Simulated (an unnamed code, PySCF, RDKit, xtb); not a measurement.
**C8H8: which of the isomers drawn lies lowest?**

A sample of isomers of C8H8 is drawn. Aim: find which of them has the lowest free energy at 298.15 K, then its properties. The sample is small against all isomers, and the most stable one of this formula need not be in it.

The funnel: GFN2-xTB relaxations, single points with a density functional, relaxations at PBE0-D3(BJ)/def2-SVP, harmonic vibrations (at GFN2-xTB), and a last energy at a higher level. All values are calculated.

### 1 Candidates

Isomers were taken from a list of plausible structures; this is a sample, not all of them. That gives 14 candidates, of which 2 could not be built in three dimensions.

```
label                 SMILES     spin
 c141  C#C[C@@H]1CC[C@H]1C#C  singlet
 c148         C#CC=C(C=C)C=C  singlet
 c236   C#CC1=C(C)[C@@H]1C=C  singlet
 c327            C#CCC#CCC=C  singlet
 c400           Cc1cccc2c1C2  singlet
 c421    CC#C[C@@H]1CC12C=C2  singlet
 c540    C#CC(=C)[C@H](C)C#C  singlet
 c704          C#C/C=C\CC#CC  singlet
 c809            C=Cc1ccccc1  singlet
 c861          C#C/C=C\C#CCC  singlet
 c899       C#C/C=C\C(=C)C=C  singlet
 c981          C#CC#CC/C=C\C  singlet
```

Candidates are built by distance geometry, with a force field where one applies, in up to four conformers (letters a to d).

### 2 Search with GFN2-xTB

All 18 starts are relaxed the same way. One of them, c809a (taken from a list of plausible isomers, embedded by distance geometry and MMFF94), in full:

File start.xyz:

```xyz
16
c809a
C     -0.029920     2.591333    -0.995885
C     -0.811124     1.557099    -0.655882
C     -0.264813     0.279131    -0.119687
C      1.097276     0.071450     0.137225
C      1.520060    -1.211110     0.592628
C      0.607429    -2.240532     0.886886
C     -0.731893    -2.033564     0.605845
C     -1.150768    -0.747912     0.115486
H     -0.535003     3.519640    -1.404424
H      1.027940     2.689037    -0.872354
H     -1.820488     1.560423    -0.796872
H      1.854564     0.818377    -0.035496
H      2.594532    -1.368348     0.848034
H      0.966308    -3.179259     1.258658
H     -1.476647    -2.801216     0.808079
H     -2.219516    -0.640340    -0.103408
```

On the command line:

```
xtb start.xyz --gfn 2 --opt
```

Standard output, shortened:

```text
* xtb version 6.7.1
[...]
          :  # basis functions                  40          :
[...]
          :  # electrons                        40          :
[...]
          :  Hamiltonian                  GFN2-xTB          :
[...]
          :  net charge                          0          :
          :  unpaired electrons                  0          :
[...]
   *** convergence criteria satisfied after 10 iterations ***
[...]
   *** GEOMETRY OPTIMIZATION CONVERGED AFTER 7 ITERATIONS ***
[...]
   *** convergence criteria satisfied after 3 iterations ***
[...]
         ::                     SUMMARY                     ::
         :::::::::::::::::::::::::::::::::::::::::::::::::::::
         :: total energy             -21.158608483300 Eh    ::
         :: gradient norm              0.000343284068 Eh/a0 ::
         :: HOMO-LUMO gap              3.619120246094 eV    ::
         ::.................................................::
         :: SCC energy               -21.580513928543 Eh    ::
         :: -> isotropic ES            0.001506995131 Eh    ::
         :: -> anisotropic ES          0.003672809712 Eh    ::
         :: -> anisotropic XC          0.016527107328 Eh    ::
         :: -> dispersion             -0.012259065363 Eh    ::
         :: repulsion energy           0.421905445243 Eh    ::
         :: add. restraining           0.000000000000 Eh    ::
         :: total charge               0.000000000000 e     ::
         :::::::::::::::::::::::::::::::::::::::::::::::::::::
[...]
        20        2.0000           -0.3831962             -10.4273 (HOMO)
        21                         -0.2501960              -6.8082 (LUMO)
[...]
          | TOTAL ENERGY              -21.158608483300 Eh   |
          | GRADIENT NORM               0.000343284068 Eh/α |
          | HOMO-LUMO GAP               3.619120246094 eV   |
           -------------------------------------------------
[...]
```

### 3 What the search left

18 of the 18 relaxations converged; 1 ended on a minimum already found. 17 distinct structures remain:

```
label  start           SMILES after     spin  energy (kcal/mol)
c809a  drawn            C=Cc1ccccc1  singlet                0.0
c400a  drawn           Cc1cccc2c1C2  singlet               31.2
c141a  drawn  C#C[C@@H]1CC[C@H]1C#C  singlet               67.5
c148a  drawn         C#CC=C(C=C)C=C  singlet               68.6
c148b  drawn         C#CC=C(C=C)C=C  singlet               69.0
c861a  drawn          C#C/C=C\C#CCC  singlet               69.1
c899a  drawn       C#C/C=C\C(=C)C=C  singlet               71.0
c704a  drawn          C#C/C=C\CC#CC  singlet               71.3
c981a  drawn          C#CC#CC/C=C\C  singlet               73.1
c540a  drawn    C#CC(=C)[C@H](C)C#C  singlet               77.5
c540c  drawn    C#CC(=C)[C@H](C)C#C  singlet               77.5
c327a  drawn            C#CCC#CCC=C  singlet               78.3
c327b  drawn            C#CCC#CCC=C  singlet               78.3
c327c  drawn            C#CCC#CCC=C  singlet               78.6
c540b  drawn    C#CC(=C)[C@H](C)C#C  singlet               78.6
c236a  drawn   C#CC1=C(C)[C@@H]1C=C  singlet               84.2
c421a  drawn    CC#C[C@@H]1CC12C=C2  singlet               91.8
```

### 4 Screening with a density functional

A choice of the minima (the low ones first, few conformers of a pattern, up to a cap) and the lowest that fell apart get a single point at r2SCAN-D4/def2-SVP on the tight-binding geometry, and one at HF/STO-3G for comparison. The lowest singlets are also tried as triplets at the same geometry (label ending in t). The first, c809a:

File input.yaml:

```yaml
crystal:
  periodic: [false, false, false]
  atoms:
    - symbol: C
      position_ang: [-0.046794, 2.596481, -0.981496]
    - symbol: C
      position_ang: [-0.760485, 1.524489, -0.659211]
    - symbol: C
      position_ang: [-0.255131, 0.260642, -0.136086]
    - symbol: C
      position_ang: [1.095112, 0.033121, 0.133989]
    - symbol: C
      position_ang: [1.521364, -1.183712, 0.629123]
    - symbol: C
      position_ang: [0.611709, -2.201533, 0.866481]
    - symbol: C
      position_ang: [-0.731661, -1.992084, 0.603965]
    - symbol: C
      position_ang: [-1.158798, -0.774929, 0.109529]
    - symbol: H
      position_ang: [-0.516198, 3.486938, -1.363185]
    - symbol: H
      position_ang: [1.024364, 2.636586, -0.882590]
    - symbol: H
      position_ang: [-1.836065, 1.555842, -0.788819]
    - symbol: H
      position_ang: [1.818141, 0.814433, -0.042539]
    - symbol: H
      position_ang: [2.570953, -1.341624, 0.832390]
    - symbol: H
      position_ang: [0.948663, -3.151898, 1.253436]
    - symbol: H
      position_ang: [-1.447805, -2.780367, 0.786455]
    - symbol: H
      position_ang: [-2.209431, -0.618176, -0.092609]
basis:
  gaussian:
    orbitals: def2-SVP
scf:
  lower_state_search: "off"
hamiltonian:
  xc: {name: r2SCAN}
  dispersion: d4
```

On the command line:

```
dft run input.yaml --threads 4 --pin off --max-ram 7830MiB --events-out events.jsonl --progress --plain --runs-dir runs
```

Standard output, shortened:

```text
Warning: RAYON_NUM_THREADS=4 ignored (pool sized by the plan → 4); use --threads N
Functional definition: r2SCAN
  name "r2SCAN"
[...]
1728 factors; their error is unknown
[...]
mean field -8414.58768795 eV, -309.2303939196 hartree, gradient 7.8e-6 eV, S^2 0.000000; 0 other end points of the search recorded, 0 dependent functions left out
reference -8414.58769908 eV, -309.2303943289 hartree; 28, 28 occupied and 124, 124 virtual orbitals, 1728 factors
Total energy: -8414.70241488 eV, -309.2346100565 hartree
Checks for a lower state left out: stability, starts, cluster_reference, orbital_swaps, neighbouring_geometries, increment
```

Wall time 1.9 s (4 threads of Arm Neoverse V2, shared host); peak memory 0.21 GiB.

Relative energies in kcal/mol, each column from its lowest structure that stays in one piece:

```csv
label,SMILES,spin,GFN2-xTB,HF/STO-3G,r2SCAN-D4/def2-SVP
c809a,C=Cc1ccccc1,singlet,0.0,0.0,0.0
c400a,Cc1cccc2c1C2,singlet,31.2,41.6,43.5
c809at,C=Cc1ccccc1,triplet,–,–,72.2
c148a,C#CC=C(C=C)C=C,singlet,68.6,93.1,75.8
c141a,C#C[C@@H]1CC[C@H]1C#C,singlet,67.5,73.2,102.1
c148at,C#CC=C(C=C)C=C,triplet,–,–,126.3
c400at,Cc1cccc2c1C2,triplet,–,–,135.6
```

### 5 Third filter: density-functional geometries

3 candidates are relaxed at PBE0-D3(BJ)/def2-SVP (chosen among the lowest in one piece, with other spins of them). The first, c809a:

File input.yaml:

```yaml
crystal:
  periodic: [false, false, false]
  atoms:
    - {symbol: C, position_ang: [-0.046794, 2.596481, -0.981496]}
    - {symbol: C, position_ang: [-0.760485, 1.524489, -0.659211]}
    - {symbol: C, position_ang: [-0.255131, 0.260642, -0.136086]}
    - {symbol: C, position_ang: [1.095112, 0.033121, 0.133989]}
    - {symbol: C, position_ang: [1.521364, -1.183712, 0.629123]}
    - {symbol: C, position_ang: [0.611709, -2.201533, 0.866481]}
    - {symbol: C, position_ang: [-0.731661, -1.992084, 0.603965]}
    - {symbol: C, position_ang: [-1.158798, -0.774929, 0.109529]}
    - {symbol: H, position_ang: [-0.516198, 3.486938, -1.363185]}
    - {symbol: H, position_ang: [1.024364, 2.636586, -0.882590]}
    - {symbol: H, position_ang: [-1.836065, 1.555842, -0.788819]}
    - {symbol: H, position_ang: [1.818141, 0.814433, -0.042539]}
    - {symbol: H, position_ang: [2.570953, -1.341624, 0.832390]}
    - {symbol: H, position_ang: [0.948663, -3.151898, 1.253436]}
    - {symbol: H, position_ang: [-1.447805, -2.780367, 0.786455]}
    - {symbol: H, position_ang: [-2.209431, -0.618176, -0.092609]}
basis:
  gaussian:
    orbitals: def2-SVP
hamiltonian:
  xc: pbe0
  dispersion: d3bj
scf:
  lower_state_search: "off"
relax:
  f_tol: 0.006
```

On the command line:

```
dft run input.yaml --threads 4 --pin off --max-ram 7830MiB --events-out events.jsonl --progress --plain --runs-dir runs
```

Standard output, shortened:

```text
Warning: RAYON_NUM_THREADS=4 ignored (pool sized by the plan → 4); use --threads N
[...]
Functional definition: PBE0
  name "PBE0"
[...]
1780 factors; integrals over basis functions are off by at most 3.6e-4 eV
[...]
mean field -8409.68026801 eV, -309.0500495635 hartree, gradient 4.3e-6 eV, S^2 0.000000; 0 other end points of the search recorded, 0 dependent functions left out
[...]
Atom 12 at     2.593559    -1.352235     0.835273 Å, force    -0.000104    -0.000010    -0.000226 eV/Å
Atom 13 at     0.955802    -3.179992     1.267322 Å, force     0.000040     0.000011    -0.000252 eV/Å
Atom 14 at    -1.463253    -2.801001     0.798692 Å, force    -0.000002     0.000415     0.000041 eV/Å
Atom 15 at    -2.226654    -0.617100    -0.092156 Å, force     0.000169    -0.000061    -0.000431 eV/Å
Dipole moment:     0.006085    -0.028429     0.011134 e Å
Checks for a lower state left out: stability, starts, cluster_reference, orbital_swaps, neighbouring_geometries, increment
```

Run time: 10 s. Hardware: 4 threads of Arm Neoverse V2, shared host; peak memory 0.42 GiB.

Energy change by step (eV): 0.0000, -0.0446, -0.0474, -0.0474, -0.0475.

After the run. Bond lengths: C1–C2 1.338 Å, C2–C3 1.468 Å, C3–C4 1.405 Å, C4–C5 1.390 Å, C5–C6 1.397 Å, C6–C7 1.393 Å, C3–C8 1.403 Å, C7–C8 1.393 Å, C1–H9 1.092 Å, C1–H10 1.093 Å, C2–H11 1.096 Å, C4–H12 1.092 Å, C5–H13 1.093 Å, C6–H14 1.093 Å, C7–H15 1.093 Å, C8–H16 1.094 Å. Some angles: C1–C2–C3 127.4°, C2–C3–C4 123.0°, C2–C3–C8 119.0°, C4–C3–C8 118.0°, C3–C4–C5 120.9°, C4–C5–C6 120.4°, C5–C6–C7 119.5°, C6–C7–C8 120.0°, C3–C8–C7 121.2°, C1–C2–H11 118.1°.

### 6 Ranking at PBE0-D3(BJ)/def2-SVP

| label | spin | r2SCAN-D4/def2-SVP (kcal/mol) | PBE0-D3(BJ)/def2-SVP, relaxed (kcal/mol) | time |
| --- | --- | --- | --- | --- |
| c809a | singlet | 0.0 | 0.0 | 10 s |
| c400a | singlet | 43.5 | 41.3 | 96 s |
| c809at | triplet | 72.2 | 52.2 | 98 s |

c809a: Bond lengths: C1–C2 1.338 Å, C2–C3 1.468 Å, C3–C4 1.405 Å, C4–C5 1.390 Å, C5–C6 1.397 Å, C6–C7 1.393 Å, C3–C8 1.403 Å, C7–C8 1.393 Å, C1–H9 1.092 Å, C1–H10 1.093 Å, C2–H11 1.096 Å, C4–H12 1.092 Å, C5–H13 1.093 Å, C6–H14 1.093 Å, C7–H15 1.093 Å, C8–H16 1.094 Å. Some angles: C1–C2–C3 127.4°, C2–C3–C4 123.0°, C2–C3–C8 119.0°, C4–C3–C8 118.0°, C3–C4–C5 120.9°, C4–C5–C6 120.4°, C5–C6–C7 119.5°, C6–C7–C8 120.0°, C3–C8–C7 121.2°, C1–C2–H11 118.1°.

c400a: Some bond lengths: C1–C2 1.498 Å, C2–C3 1.414 Å, C3–C4 1.401 Å, C4–C5 1.408 Å, C5–C6 1.379 Å, C2–C7 1.384 Å, C6–C7 1.349 Å, C6–C8 1.494 Å, C7–C8 1.495 Å, C1–H9 1.101 Å, C1–H10 1.099 Å, C1–H11 1.101 Å, C3–H12 1.094 Å, C4–H13 1.093 Å, C5–H14 1.093 Å, C8–H15 1.101 Å. Some angles: C1–C2–C3 122.9°, C1–C2–C7 125.4°, C3–C2–C7 111.7°, C2–C3–C4 123.2°, C3–C4–C5 122.4°, C4–C5–C6 112.8°, C5–C6–C7 124.5°, C5–C6–C8 172.3°, C7–C6–C8 63.2°, C2–C7–C6 125.3°.

c809at: Bond lengths: C1–C2 1.455 Å, C2–C3 1.418 Å, C3–C4 1.421 Å, C4–C5 1.386 Å, C5–C6 1.400 Å, C6–C7 1.400 Å, C3–C8 1.422 Å, C7–C8 1.385 Å, C1–H9 1.097 Å, C1–H10 1.097 Å, C2–H11 1.100 Å, C4–H12 1.093 Å, C5–H13 1.093 Å, C6–H14 1.092 Å, C7–H15 1.093 Å, C8–H16 1.093 Å. Some angles: C1–C2–C3 125.2°, C2–C3–C4 121.8°, C2–C3–C8 120.7°, C4–C3–C8 117.5°, C3–C4–C5 121.0°, C4–C5–C6 120.5°, C5–C6–C7 119.5°, C6–C7–C8 120.4°, C3–C8–C7 121.1°, C1–C2–H11 118.1°.

### 7 Vibrations and thermal terms

The lowest few in one piece go on as finalists. In this search the thermal terms come from GFN2-xTB at its own nearest minimum. The first, c809a:

File start.xyz:

```xyz
16
c809a
C     -0.048380     2.621027    -0.985016
C     -0.761349     1.533677    -0.668565
C     -0.256898     0.260392    -0.139006
C      1.102136     0.029225     0.131767
C      1.531683    -1.194194     0.631376
C      0.614916    -2.219337     0.874237
C     -0.736464    -2.006688     0.612245
C     -1.164630    -0.779566     0.111777
H     -0.537313     3.516970    -1.373704
H      1.038427     2.664582    -0.873281
H     -1.847462     1.569050    -0.812060
H      1.833818     0.819398    -0.050066
H      2.593559    -1.352235     0.835273
H      0.955802    -3.179992     1.267322
H     -1.463253    -2.801001     0.798692
H     -2.226654    -0.617100    -0.092156
```

On the command line:

```
xtb start.xyz --gfn 2 --ohess tight
```

Standard output, shortened:

```text
[...]
         ::                     SUMMARY                     ::
         :::::::::::::::::::::::::::::::::::::::::::::::::::::
         :: total energy             -21.158608752171 Eh    ::
         :: gradient norm              0.000111069630 Eh/a0 ::
         :: HOMO-LUMO gap              3.619185445976 eV    ::
         ::.................................................::
         :: SCC energy               -21.580449709788 Eh    ::
         :: -> isotropic ES            0.001507151586 Eh    ::
         :: -> anisotropic ES          0.003674371800 Eh    ::
         :: -> anisotropic XC          0.016529454494 Eh    ::
         :: -> dispersion             -0.012258806596 Eh    ::
         :: repulsion energy           0.421840957618 Eh    ::
         :: add. restraining           0.000000000000 Eh    ::
         :: total charge               0.000000000000 e     ::
         :::::::::::::::::::::::::::::::::::::::::::::::::::::
[...]
          | TOTAL ENERGY              -21.158608752170 Eh   |
          | TOTAL ENTHALPY            -21.021206966246 Eh   |
          | TOTAL FREE ENERGY         -21.060604382292 Eh   |
          | GRADIENT NORM               0.000111024539 Eh/α |
[...]
```

### 8 Zero-point energy and free-energy terms

As xtb prints them, at 298.15 K, with its own treatment of low modes:

```csv
label,SMILES,spin,lowest mode (cm⁻¹),zero-point (kcal/mol),G − E (kcal/mol)
c809a,C=Cc1ccccc1,singlet,17,81.2,61.5
c400a,Cc1cccc2c1C2,singlet,44i,81.0,62.1
c809at,C=Cc1ccccc1,triplet,117,77.9,58.2
```

c400a keeps an imaginary mode, a small one that points to a nearly free motion; the harmonic terms are rough for it.

### 9 Last filter: a higher level

Single points at CCSD(T)/def2-SVP + MP2/def2-TZVPP - MP2/def2-SVP on the refined geometries decide the order.

c809a, CCSD(T)/def2-SVP:

File input.yaml:

```yaml
crystal:
  periodic: [false, false, false]
  atoms:
    - symbol: C
      position_ang: [-0.048380, 2.621027, -0.985016]
    - symbol: C
      position_ang: [-0.761349, 1.533677, -0.668565]
    - symbol: C
      position_ang: [-0.256898, 0.260392, -0.139006]
    - symbol: C
      position_ang: [1.102136, 0.029225, 0.131767]
    - symbol: C
      position_ang: [1.531683, -1.194194, 0.631376]
    - symbol: C
      position_ang: [0.614916, -2.219337, 0.874237]
    - symbol: C
      position_ang: [-0.736464, -2.006688, 0.612245]
    - symbol: C
      position_ang: [-1.164630, -0.779566, 0.111777]
    - symbol: H
      position_ang: [-0.537313, 3.516970, -1.373704]
    - symbol: H
      position_ang: [1.038427, 2.664582, -0.873281]
    - symbol: H
      position_ang: [-1.847462, 1.569050, -0.812060]
    - symbol: H
      position_ang: [1.833818, 0.819398, -0.050066]
    - symbol: H
      position_ang: [2.593559, -1.352235, 0.835273]
    - symbol: H
      position_ang: [0.955802, -3.179992, 1.267322]
    - symbol: H
      position_ang: [-1.463253, -2.801001, 0.798692]
    - symbol: H
      position_ang: [-2.226654, -0.617100, -0.092156]
basis:
  gaussian:
    orbitals: def2-SVP
correlation:
  method: ccsd_t
  frozen_orbitals: {C: 1, H: 0}
```

On the command line:

```
dft run input.yaml --threads 4 --pin off --max-ram 7830MiB --events-out events.jsonl --progress --plain --runs-dir runs
```

Standard output, shortened:

```text
Warning: RAYON_NUM_THREADS=4 ignored (pool sized by the plan → 4); use --threads N
Functional definition: HF
  name "HF"
[...]
1579 factors; integrals over basis functions are off by at most 1.4e-3 eV
[...]
mean field -8363.72851639 eV, -307.3613538387 hartree, gradient 1.9e-6 eV, S^2 0.000000; 0 other end points of the search recorded, 0 dependent functions left out; unrestricted orbitals would lower it
8 core orbitals not correlated: weight in the atoms' cores, before any rotation towards them, 1.000 or more for the frozen orbitals, at most 0.000 for the correlated occupied ones
reference -8363.72851639 eV, -307.3613538387 hartree; 20, 20 occupied and 124, 124 virtual orbitals, 1579 factors
second order -28.40948039 eV of doubles, -0.00000000 eV of singles
cycle   1  -28.88831524 eV  change   -4.8e-1 eV  update   1.3e-1
[...]
cycle   9  -29.92207055 eV  change    6.5e-6 eV  update   3.2e-5
perturbative correction -1.32256456 eV, -0.0486033511 hartree
Total energy: -8394.97315150 eV, -308.5095730006 hartree
```

Wall time 32 s (4 threads of Arm Neoverse V2, shared host); peak memory 1.5 GiB.

### 10 c809a at MP2/def2-TZVPP

File input.yaml:

```yaml
crystal:
  periodic: [false, false, false]
  atoms:
    - {symbol: C, position_ang: [-0.048380, 2.621027, -0.985016]}
    - {symbol: C, position_ang: [-0.761349, 1.533677, -0.668565]}
    - {symbol: C, position_ang: [-0.256898, 0.260392, -0.139006]}
    - {symbol: C, position_ang: [1.102136, 0.029225, 0.131767]}
    - {symbol: C, position_ang: [1.531683, -1.194194, 0.631376]}
    - {symbol: C, position_ang: [0.614916, -2.219337, 0.874237]}
    - {symbol: C, position_ang: [-0.736464, -2.006688, 0.612245]}
    - {symbol: C, position_ang: [-1.164630, -0.779566, 0.111777]}
    - {symbol: H, position_ang: [-0.537313, 3.516970, -1.373704]}
    - {symbol: H, position_ang: [1.038427, 2.664582, -0.873281]}
    - {symbol: H, position_ang: [-1.847462, 1.569050, -0.812060]}
    - {symbol: H, position_ang: [1.833818, 0.819398, -0.050066]}
    - {symbol: H, position_ang: [2.593559, -1.352235, 0.835273]}
    - {symbol: H, position_ang: [0.955802, -3.179992, 1.267322]}
    - {symbol: H, position_ang: [-1.463253, -2.801001, 0.798692]}
    - {symbol: H, position_ang: [-2.226654, -0.617100, -0.092156]}
basis:
  gaussian:
    orbitals: def2-TZVPP
correlation:
  method: mp2
  frozen_orbitals: {C: 1, H: 0}
```

On the command line:

```
dft run input.yaml --threads 4 --pin off --max-ram 7830MiB --events-out events.jsonl --progress --plain --runs-dir runs
```

Standard output, shortened:

```text
Warning: RAYON_NUM_THREADS=4 ignored (pool sized by the plan → 4); use --threads N
[... 2 set-up lines as earlier in the session ...]
[...]
2166 factors; integrals over basis functions are off by at most 1.0e-3 eV
[...]
mean field -8372.78774319 eV, -307.6942742830 hartree, gradient 1.9e-6 eV, S^2 0.000000; 0 other end points of the search recorded, 0 dependent functions left out; unrestricted orbitals would lower it
[...]
8 core orbitals not correlated: weight in the atoms' cores, before any rotation towards them, 1.000 or more for the frozen orbitals, at most 0.000 for the correlated occupied ones
reference -8372.78774319 eV, -307.6942742830 hartree; 20, 20 occupied and 332, 332 virtual orbitals, 2166 factors
second order -34.46462442 eV of doubles, -0.00000000 eV of singles
Total energy: -8407.25236761 eV, -308.9608258695 hartree
```

Run time: 9.9 s. Hardware: 4 threads of Arm Neoverse V2, shared host; peak memory 1.4 GiB.

(Part 1 of 2 ends here.)
